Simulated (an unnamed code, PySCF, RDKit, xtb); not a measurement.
# Solving CH5AlNO, step by step, part 2 of 2

Only the formula CH5AlNO is given (odd number of electrons). Aim: find the structure of lowest free energy at 298.15 K, then its properties.

xtb, the unnamed code and PySCF; isolated molecules.

### Step 10. Energies at the top level

Single points at CCSD(T)/def2-SVP + MP2/def2-TZVPP - MP2/def2-SVP on the refined geometries decide the order.

c417a, CCSD(T)/def2-SVP:

File input.yaml:

```yaml
crystal:
  periodic: [false, false, false]
  atoms:
    - {symbol: C, position_ang: [-2.168804, -0.861062, 1.055320]}
    - {symbol: Al, position_ang: [-1.190316, -1.491506, -1.628989]}
    - {symbol: N, position_ang: [-1.967651, -1.799827, -0.045483]}
    - {symbol: O, position_ang: [-0.564573, 0.064151, -2.010602]}
    - {symbol: H, position_ang: [-1.762210, 0.116837, 0.783171]}
    - {symbol: H, position_ang: [-3.230290, -0.714015, 1.291094]}
    - {symbol: H, position_ang: [-1.658565, -1.177587, 1.973700]}
    - {symbol: H, position_ang: [-2.329847, -2.719999, 0.164976]}
    - {symbol: H, position_ang: [-0.579024, 0.835945, -1.442143]}
basis:
  gaussian:
    orbitals: def2-SVP
magnetization:
  spin_polarized: true
  initial_magnetization: 1
correlation:
  method: ccsd_t
  frozen_orbitals: {Al: 5, C: 1, O: 1, H: 0, "N": 1}
scf:
  omitted_lower_state_checks: [cluster_reference]
```

Run with:

```sh
dft run input.yaml --threads 2 --pin off --max-ram 4350MiB --events-out events.jsonl --progress --plain --runs-dir runs
```

The program printed (excerpt; [...] marks lines left out):

```text
Warning: RAYON_NUM_THREADS=2 ignored (pool sized by the plan → 2); use --threads N
Functional definition: HF
  name "HF"
[...]
836 factors; integrals over basis functions are off by at most 1.2e-3 eV
[...]
mean field -11206.96894035 eV, -411.8485122013 hartree, gradient 2.1e-6 eV, S^2 0.752331; 0 other end points of the search recorded, 0 dependent functions left out
8 core orbitals not correlated: weight in the atoms' cores, before any rotation towards them, 1.000 or more for the frozen orbitals, at most 0.000 for the correlated occupied ones
reference -11206.96894035 eV, -411.8485122013 hartree; 12, 11 occupied and 65, 66 virtual orbitals, 836 factors
second order -14.89055283 eV of doubles, -0.00000000 eV of singles
cycle   1  -15.30977468 eV  change   -4.2e-1 eV  update   9.0e-2
[...]
cycle  10  -15.77944171 eV  change    1.0e-5 eV  update   1.8e-5
perturbative correction -0.39835528 eV, -0.0146392866 hartree
Total energy: -11223.14673734 eV, -412.4430352752 hartree
Checks for a lower state left out: cluster_reference
```

Wall time 7.8 s (2 threads of Arm Neoverse V2, shared host).

### Step 11. c417a at MP2/def2-TZVPP

File input.yaml:

```yaml
crystal:
  periodic: [false, false, false]
  atoms:
    - symbol: C
      position_ang: [-2.168804, -0.861062, 1.055320]
    - symbol: Al
      position_ang: [-1.190316, -1.491506, -1.628989]
    - symbol: "N"
      position_ang: [-1.967651, -1.799827, -0.045483]
    - symbol: O
      position_ang: [-0.564573, 0.064151, -2.010602]
    - symbol: H
      position_ang: [-1.762210, 0.116837, 0.783171]
    - symbol: H
      position_ang: [-3.230290, -0.714015, 1.291094]
    - symbol: H
      position_ang: [-1.658565, -1.177587, 1.973700]
    - symbol: H
      position_ang: [-2.329847, -2.719999, 0.164976]
    - symbol: H
      position_ang: [-0.579024, 0.835945, -1.442143]
basis:
  gaussian:
    orbitals: def2-TZVPP
magnetization:
  spin_polarized: true
  initial_magnetization: 1
correlation:
  method: mp2
  frozen_orbitals: {Al: 5, C: 1, O: 1, H: 0, "N": 1}
```

Run with:

```sh
dft run input.yaml --threads 2 --pin off --max-ram 4350MiB --events-out events.jsonl --progress --plain --runs-dir runs
```

The program printed (excerpt; [...] marks lines left out):

```text
Warning: RAYON_NUM_THREADS=2 ignored (pool sized by the plan → 2); use --threads N
Functional definition: HF
  name "HF"
[...]
1225 factors; integrals over basis functions are off by at most 1.1e-3 eV
[...]
mean field -11215.02018800 eV, -412.1443900954 hartree, gradient 3.5e-6 eV, S^2 0.752358; 0 other end points of the search recorded, 0 dependent functions left out
8 core orbitals not correlated: weight in the atoms' cores, before any rotation towards them, 1.000 or more for the frozen orbitals, at most 0.000 for the correlated occupied ones
reference -11215.02018800 eV, -412.1443900954 hartree; 12, 11 occupied and 185, 186 virtual orbitals, 1225 factors
second order -18.75147190 eV of doubles, -0.00000000 eV of singles
Total energy: -11233.77165990 eV, -412.8334939774 hartree
```

Wall time 3.6 s (2 threads of Arm Neoverse V2, shared host).

### Step 12. c171a at CCSD(T)/def2-SVP

File input.yaml:

```yaml
crystal:
  periodic: [false, false, false]
  atoms:
    - {symbol: C, position_ang: [-1.286028, 0.618155, 2.006354]}
    - {symbol: Al, position_ang: [-0.962570, -2.271291, 2.023865]}
    - {symbol: N, position_ang: [0.205516, -3.406825, 1.299151]}
    - {symbol: O, position_ang: [-0.685229, -0.612826, 1.688249]}
    - {symbol: H, position_ang: [-2.175244, 0.505619, 2.640655]}
    - {symbol: H, position_ang: [-1.589622, 1.136683, 1.089781]}
    - {symbol: H, position_ang: [-0.572777, 1.259201, 2.536901]}
    - {symbol: H, position_ang: [0.182298, -4.410056, 1.401167]}
    - {symbol: H, position_ang: [0.987433, -3.120500, 0.725123]}
basis:
  gaussian: {orbitals: def2-SVP}
magnetization: {spin_polarized: true, initial_magnetization: 1}
correlation: {method: ccsd_t, frozen_orbitals: {Al: 5, C: 1, O: 1, H: 0, "N": 1}}
scf: {omitted_lower_state_checks: [cluster_reference]}
```

Run with:

```sh
dft run input.yaml --threads 2 --pin off --max-ram 4350MiB --events-out events.jsonl --progress --plain --runs-dir runs
```

The program printed (excerpt; [...] marks lines left out):

```text
Warning: RAYON_NUM_THREADS=2 ignored (pool sized by the plan → 2); use --threads N
Functional definition: HF
  name "HF"
[...]
836 factors; integrals over basis functions are off by at most 1.4e-3 eV
[...]
mean field -11206.93392909 eV, -411.8472255613 hartree, gradient 1.8e-6 eV, S^2 0.752645; 0 other end points of the search recorded, 0 dependent functions left out
8 core orbitals not correlated: weight in the atoms' cores, before any rotation towards them, 1.000 or more for the frozen orbitals, at most 0.000 for the correlated occupied ones
reference -11206.93392909 eV, -411.8472255613 hartree; 12, 11 occupied and 65, 66 virtual orbitals, 836 factors
second order -14.79504671 eV of doubles, -0.00000000 eV of singles
cycle   1  -15.23042067 eV  change   -4.4e-1 eV  update   9.4e-2
[...]
cycle  10  -15.72122786 eV  change    2.3e-5 eV  update   2.5e-5
perturbative correction -0.39556583 eV, -0.0145367761 hartree
Total energy: -11223.05072277 eV, -412.4395068049 hartree
Checks for a lower state left out: cluster_reference
```

Run time: 8.1 s. Hardware: 2 threads of Arm Neoverse V2, shared host.

### Step 13. Free energies and the winner

Energies in kcal/mol from c417a; G adds the thermal terms to the CCSD(T)/def2-SVP + MP2/def2-TZVPP - MP2/def2-SVP energy. The columns left of the relaxed level are at the tight-binding geometries.

```
label              SMILES     spin  GFN2-xTB  HF/STO-3G  r2SCAN-D4/def2-SVP  B3LYP-D3(BJ)/6-311G**  HF/def2-SVP  MP2/def2-SVP  CCSD(T)/def2-SVP + MP2/def2-TZVPP - MP2/def2-SVP    G  share at equilibrium     T1
c417a       C[NH][Al][OH]  doublet       0.0        0.0                 0.0                    0.0          0.0           0.0                                               0.0  0.0                98.2 %  0.014
c171a       C[O][Al][NH2]  doublet       3.1       -1.7                 4.4                    1.8          0.8           3.0                                               3.1  2.4                 1.8 %  0.016
c751a  [CH2][NH][AlH][OH]  doublet       4.9      -15.9                 5.3                    6.1          4.8          10.5                                               8.4  4.4                 0.1 %  0.017
```

Lowest found: c417a, `C[NH][Al][OH]`, a doublet of point group Cs. Bond lengths: C1–N3 1.461 Å, Al2–N3 1.791 Å, Al2–O4 1.720 Å, C1–H5 1.093 Å, C1–H6 1.097 Å, C1–H7 1.097 Å, N3–H8 1.011 Å, O4–H9 0.959 Å. Some angles: C1–N3–Al2 128.0°, N3–Al2–O4 120.7°, C1–N3–H8 112.3°, Al2–N3–H8 119.8°, N3–C1–H5 109.6°, N3–C1–H6 112.4°, N3–C1–H7 112.4°, Al2–O4–H9 126.2°, H5–C1–H6 107.1°, H5–C1–H7 107.1°.

```xyz
9

C    -2.1688   -0.8611    1.0553
Al   -1.1903   -1.4915   -1.6290
N    -1.9677   -1.7998   -0.0455
O    -0.5646    0.0642   -2.0106
H    -1.7622    0.1168    0.7832
H    -3.2303   -0.7140    1.2911
H    -1.6586   -1.1776    1.9737
H    -2.3298   -2.7200    0.1650
H    -0.5790    0.8359   -1.4421
```

### Step 14. Density, orbitals and dipole (PBE0/def2-TZVPD)

File input.yaml:

```yaml
crystal:
  periodic: [false, false, false]
  atoms:
    - {symbol: C, position_ang: [-2.168804, -0.861062, 1.055320]}
    - {symbol: Al, position_ang: [-1.190316, -1.491506, -1.628989]}
    - {symbol: "N", position_ang: [-1.967651, -1.799827, -0.045483]}
    - {symbol: O, position_ang: [-0.564573, 0.064151, -2.010602]}
    - {symbol: H, position_ang: [-1.762210, 0.116837, 0.783171]}
    - {symbol: H, position_ang: [-3.230290, -0.714015, 1.291094]}
    - {symbol: H, position_ang: [-1.658565, -1.177587, 1.973700]}
    - {symbol: H, position_ang: [-2.329847, -2.719999, 0.164976]}
    - {symbol: H, position_ang: [-0.579024, 0.835945, -1.442143]}
basis:
  gaussian:
    orbitals: def2-TZVPD
magnetization:
  spin_polarized: true
  initial_magnetization: 1
hamiltonian:
  xc: pbe0
output: {forces: true, orbitals: {seedname: orbitals}}
```

Run with:

```sh
dft run input.yaml --threads 2 --pin off --max-ram 4350MiB --events-out events.jsonl --progress --plain --runs-dir runs
```

The program printed (excerpt; [...] marks lines left out):

```text
Warning: RAYON_NUM_THREADS=2 ignored (pool sized by the plan → 2); use --threads N
Functional definition: PBE0
  name "PBE0"
[...]
1086 factors; their error is unknown
[...]
mean field -11247.33921323 eV, -413.3320923658 hartree, gradient 5.3e-5 eV, S^2 0.752143; 0 other end points of the search recorded, 0 dependent functions left out
[...]
reference -11247.33925336 eV, -413.3320938407 hartree; 20, 19 occupied and 182, 183 virtual orbitals, 1086 factors
[...]
Atom 4 at    -1.762210     0.116837     0.783171 Å, force    -0.015205    -0.014464     0.025056 eV/Å
Atom 5 at    -3.230290    -0.714015     1.291094 Å, force     0.037784    -0.022285    -0.019407 eV/Å
Atom 6 at    -1.658565    -1.177587     1.973700 Å, force    -0.018245    -0.005894    -0.044097 eV/Å
Atom 7 at    -2.329847    -2.719999     0.164976 Å, force     0.035053     0.085568    -0.024097 eV/Å
Atom 8 at    -0.579024     0.835945    -1.442143 Å, force    -0.012474    -0.105682    -0.044883 eV/Å
Dipole moment:    -0.169554    -0.047240     0.361286 e Å
```

Wall time 7.2 s (2 threads of Arm Neoverse V2, shared host).

### Step 15. Frequencies after a tight-binding relaxation (GFN2-xTB)

File start.xyz:

```xyz
9
c417a
C     -2.168804    -0.861062     1.055320
Al    -1.190316    -1.491506    -1.628989
N     -1.967651    -1.799827    -0.045483
O     -0.564573     0.064151    -2.010602
H     -1.762210     0.116837     0.783171
H     -3.230290    -0.714015     1.291094
H     -1.658565    -1.177587     1.973700
H     -2.329847    -2.719999     0.164976
H     -0.579024     0.835945    -1.442143
```

Run with:

```sh
xtb start.xyz --gfn 2 --ohess tight --uhf 1
```

The program printed (excerpt; [...] marks lines left out):

```text
[...]
         ::                     SUMMARY                     ::
         :::::::::::::::::::::::::::::::::::::::::::::::::::::
         :: total energy             -12.770289325877 Eh    ::
         :: gradient norm              0.000177001298 Eh/a0 ::
         :: HOMO-LUMO gap              4.033692685395 eV    ::
         ::.................................................::
         :: SCC energy               -12.894939394954 Eh    ::
         :: -> isotropic ES            0.049879829652 Eh    ::
         :: -> anisotropic ES          0.005826696744 Eh    ::
         :: -> anisotropic XC          0.003069016894 Eh    ::
         :: -> dispersion             -0.003816151404 Eh    ::
         :: repulsion energy           0.124650069077 Eh    ::
         :: add. restraining           0.000000000000 Eh    ::
         :: total charge               0.000000000000 e     ::
         :::::::::::::::::::::::::::::::::::::::::::::::::::::
[...]
          | TOTAL ENERGY              -12.770289325877 Eh   |
          | TOTAL ENTHALPY            -12.698631107566 Eh   |
          | TOTAL FREE ENERGY         -12.736695729599 Eh   |
          | GRADIENT NORM               0.000176949815 Eh/α |
[...]
```

### Step 16. Electronic excitations (TD-PBE0/def2-SVPD)

File mol.xyz:

```xyz
9
CH5AlNO
C     -2.168804    -0.861062     1.055320
Al    -1.190316    -1.491506    -1.628989
N     -1.967651    -1.799827    -0.045483
O     -0.564573     0.064151    -2.010602
H     -1.762210     0.116837     0.783171
H     -3.230290    -0.714015     1.291094
H     -1.658565    -1.177587     1.973700
H     -2.329847    -2.719999     0.164976
H     -0.579024     0.835945    -1.442143
```

File calc.py:

```python
from pyscf import gto, dft, tdscf

molecule = gto.M(
    atom='mol.xyz',
    spin=1,
    charge=0,
    verbose=3,
    basis='def2-svpd',
    max_memory=3100,
)

mf = dft.UKS(molecule, xc='pbe0')
mf = mf.density_fit(auxbasis='def2-universal-jkfit')
mf.max_cycle = 100
mf.grids.level = 2
mf.kernel()
if not mf.converged:
    mf = mf.newton().run(mf.mo_coeff, mf.mo_occ)

e_tot = mf.e_tot
print('E = %.10f Eh' % e_tot)

td = tdscf.TDA(mf)
td.nstates = 5
td.kernel()
td.analyze()
roots = td.e * 27.211386
osc = td.oscillator_strength()
print('state   eV      nm      f')
for i, (w, f) in enumerate(zip(roots, osc), 1):
    print('%3d %9.4f %8.1f %9.5f' % (i, w, 1239.842 / w, f))
```

Run with:

```sh
OMP_NUM_THREADS=2 python calc.py
```

The program printed:

```text
WARN: HOMO -0.17705536557244 >= LUMO -0.17705536557244

converged SCF energy = -413.06164300812  <S^2> = 0.75202946  2S+1 = 2.0020284
E = -413.0616430081 Eh
Excitation energies (eV)
[3.02359727 4.04157018 4.82180752 4.87530347 5.22901173]

** Excitation energies and oscillator strengths **
state   eV      nm      f
  1    3.0236    410.1   0.00050
  2    4.0416    306.8   0.12163
  3    4.8218    257.1   0.01102
  4    4.8753    254.3   0.06772
  5    5.2290    237.1   0.02498
```

The roots found:

```
excited state  energy (eV)  strength
            1        3.024    0.0005
            2        4.042    0.1216
            3        4.822    0.0110
            4        4.875    0.0677
            5        5.229    0.0250
```

### Step 17. The cation at the same geometry (PBE0/def2-TZVPD)

input.yaml, as its differences from that of step 14:

```diff
@@ -5,3 +5,3 @@
     - {symbol: Al, position_ang: [-1.190316, -1.491506, -1.628989]}
-    - {symbol: "N", position_ang: [-1.967651, -1.799827, -0.045483]}
+    - {symbol: N, position_ang: [-1.967651, -1.799827, -0.045483]}
     - {symbol: O, position_ang: [-0.564573, 0.064151, -2.010602]}
@@ -15,7 +15,4 @@
     orbitals: def2-TZVPD
-magnetization:
-  spin_polarized: true
-  initial_magnetization: 1
+total_charge: 1
 hamiltonian:
   xc: pbe0
-output: {forces: true, orbitals: {seedname: orbitals}}
```

Run with:

```sh
dft run input.yaml --threads 2 --pin off --max-ram 4350MiB --events-out events.jsonl --progress --plain --runs-dir runs
```

The program printed (excerpt; [...] marks lines left out):

```text
Warning: RAYON_NUM_THREADS=2 ignored (pool sized by the plan → 2); use --threads N
Functional definition: PBE0
  name "PBE0"
[...]
1086 factors; their error is unknown
[...]
mean field -11239.23666230 eV, -413.0343291112 hartree, gradient 7.3e-5 eV, S^2 0.000000; 0 other end points of the search recorded, 0 dependent functions left out
reference -11239.23669930 eV, -413.0343304709 hartree; 19, 19 occupied and 183, 183 virtual orbitals, 1086 factors
Total energy: -11239.23669930 eV, -413.0343304709 hartree
```

Run time: 2.9 s. Hardware: 2 threads of Arm Neoverse V2, shared host.

Difference from the parent: 8.10 eV. Only this spin of the product was run; a higher spin can lie lower.

### Step 18. The anion at the same geometry (PBE0/def2-TZVPD)

File input.yaml:

```yaml
crystal:
  periodic: [false, false, false]
  atoms:
    - symbol: C
      position_ang: [-2.168804, -0.861062, 1.055320]
    - symbol: Al
      position_ang: [-1.190316, -1.491506, -1.628989]
    - symbol: N
      position_ang: [-1.967651, -1.799827, -0.045483]
    - symbol: O
      position_ang: [-0.564573, 0.064151, -2.010602]
    - symbol: H
      position_ang: [-1.762210, 0.116837, 0.783171]
    - symbol: H
      position_ang: [-3.230290, -0.714015, 1.291094]
    - symbol: H
      position_ang: [-1.658565, -1.177587, 1.973700]
    - symbol: H
      position_ang: [-2.329847, -2.719999, 0.164976]
    - symbol: H
      position_ang: [-0.579024, 0.835945, -1.442143]
basis:
  gaussian:
    orbitals: def2-TZVPD
total_charge: -1
hamiltonian:
  xc: {name: PBE0}
scf:
  lower_state_search: off
```

Run with:

```sh
dft run input.yaml --threads 2 --pin off --max-ram 4350MiB --events-out events.jsonl --progress --plain --runs-dir runs
```

The program printed (excerpt; [...] marks lines left out):

```text
Warning: RAYON_NUM_THREADS=2 ignored (pool sized by the plan → 2); use --threads N
Functional definition: PBE0
  name "PBE0"
[...]
1086 factors; their error is unknown
[...]
mean field -11248.12206741 eV, -413.3608617264 hartree, gradient 2.0e-6 eV, S^2 0.000000; 0 other end points of the search recorded, 0 dependent functions left out
reference -11248.12210447 eV, -413.3608630882 hartree; 20, 20 occupied and 182, 182 virtual orbitals, 1086 factors
Total energy: -11248.12210447 eV, -413.3608630882 hartree
Checks for a lower state left out: stability, starts, cluster_reference, orbital_swaps, neighbouring_geometries, increment
```

Wall time 1.7 s (2 threads of Arm Neoverse V2, shared host).

Parent less the species with the added electron: 0.78 eV.

### Step 19. The quartet at the same geometry (PBE0/def2-TZVPD)

File input.yaml:

```yaml
crystal:
  periodic: [false, false, false]
  atoms:
    - {symbol: C, position_ang: [-2.168804, -0.861062, 1.055320]}
    - {symbol: Al, position_ang: [-1.190316, -1.491506, -1.628989]}
    - {symbol: "N", position_ang: [-1.967651, -1.799827, -0.045483]}
    - {symbol: O, position_ang: [-0.564573, 0.064151, -2.010602]}
    - {symbol: H, position_ang: [-1.762210, 0.116837, 0.783171]}
    - {symbol: H, position_ang: [-3.230290, -0.714015, 1.291094]}
    - {symbol: H, position_ang: [-1.658565, -1.177587, 1.973700]}
    - {symbol: H, position_ang: [-2.329847, -2.719999, 0.164976]}
    - {symbol: H, position_ang: [-0.579024, 0.835945, -1.442143]}
basis:
  gaussian:
    orbitals: def2-TZVPD
magnetization:
  spin_polarized: true
  initial_magnetization: 3
hamiltonian:
  xc: pbe0
```

Run with:

```sh
dft run input.yaml --threads 2 --pin off --max-ram 4350MiB --events-out events.jsonl --progress --plain --runs-dir runs
```

The program printed (excerpt; [...] marks lines left out):

```text
Warning: RAYON_NUM_THREADS=2 ignored (pool sized by the plan → 2); use --threads N
Functional definition: PBE0
  name "PBE0"
[...]
1086 factors; their error is unknown
[...]
mean field -11242.59041822 eV, -413.1575773680 hartree, gradient 7.2e-6 eV, S^2 3.755475; 5 other end points of the search recorded, 0 dependent functions left out
reference -11242.59046164 eV, -413.1575789639 hartree; 21, 18 occupied and 181, 184 virtual orbitals, 1086 factors
Total energy: -11242.59046164 eV, -413.1575789639 hartree
```

It took 13 s on 2 threads of Arm Neoverse V2, shared host.

It lies 4.75 eV above the doublet.

### Step 20. Stability of the SCF solution (PBE0/def2-SVP)

start.xyz, as its differences from that of step 15:

```diff
@@ -1,3 +1,3 @@
 9
-c417a
+
 C     -2.168804    -0.861062     1.055320
```

File calc.py:

```python
from pyscf import gto, dft

mol = gto.Mole()
mol.atom = 'start.xyz'
mol.verbose = 3
mol.spin = 1
mol.basis = 'def2-svp'
mol.max_memory = 3100
mol.build()

mf = dft.UKS(mol)
mf.xc = 'pbe0'
mf = mf.density_fit(auxbasis='def2-universal-jkfit')
mf.max_cycle = 100
mf.grids.level = 3
mf.kernel()
if not mf.converged:
    mf = mf.newton().run(mf.mo_coeff, mf.mo_occ)

e_tot = mf.e_tot
print('E = %.10f Eh' % e_tot)
mo_i, mo_e, stable_i, stable_e = mf.stability(internal=True, external=True, return_status=True)
print('stable: internal', stable_i, 'external', stable_e)
```

Run with:

```sh
OMP_NUM_THREADS=2 python calc.py
```

The program printed:

```text
WARN: HOMO -0.176929112778008 >= LUMO -0.176929112778008

converged SCF energy = -413.037927675479  <S^2> = 0.75211495  2S+1 = 2.0021138
E = -413.0379276755 Eh
<class 'pyscf.df.df_jk.DFUKS'> wavefunction is stable in the internal stability analysis
<class 'pyscf.df.df_jk.DFUKS'> wavefunction is stable in the real -> complex stability analysis
<class 'pyscf.df.df_jk.DFUKS'> wavefunction has an UHF/UKS -> GHF/GKS instability
stable: internal True external False
```

The stability test raises a flag; for an open shell a flag towards a general spinor solution can be the free rotation of the spin.

### Step 21. Outcome

What follows sums up all 2 parts.

| quantity | value |
| --- | --- |
| lowest structure found | C[NH][Al][OH], doublet, Cs |
| next finalist | C[O][Al][NH2], doublet, 2.4 kcal/mol higher in G |
| share at equilibrium, among the finalists | 98.2 % |
| funnel | 126 starts, 96 minima at GFN2-xTB, 16 screening runs, 6 relaxed, 3 ranked |
| harmonic wavenumbers, lowest and highest (B3LYP-D3(BJ)/6-311G**) | 92 and 3901 cm⁻¹ |
| rotational constants, same geometry | 0.4198, 0.1212, 0.09572 cm⁻¹ |
| dipole moment (PBE0/def2-TZVPD) | 1.93 D |
| HOMO energy (highest over α and β) (PBE0/def2-TZVPD) | -5.87 eV |
| LUMO energy (lowest over α and β) (PBE0/def2-TZVPD) | -2.26 eV |
| lowest excitation (TD-PBE0/def2-SVPD) | 3.02 eV (f = 0.001) |
| strongest of the states computed, same level | 4.04 eV (f = 0.122) |
| vertical ionisation energy (to the singlet cation) | 8.10 eV |
| vertical electron affinity | 0.78 eV |
| vertical quartet less doublet | +4.75 eV |

The lowest structure found is `C[NH][Al][OH]`. The margin, 2.4 kcal/mol, is modest. GFN2-xTB, r2SCAN-D4/def2-SVP, B3LYP-D3(BJ)/6-311G**, HF/def2-SVP and MP2/def2-SVP already put its bonding pattern lowest among the structures in one piece; HF/STO-3G favours the doublet [CH]1[NH2][AlH2][O]1 ‡ (c046a, not a finalist). 11 minima inside the window were never screened. The stability test raises a flag; for an open shell a flag towards a general spinor solution can be the free rotation of the spin. Lowest found is not proven lowest: the search is finite, and each finalist counts with one conformer. Patterns outside the rules of the enumeration were met only by chance.

‡ marks the bonded skeleton alone, with all bonds drawn single: no Lewis structure was assigned that passes a check against the bond lengths.
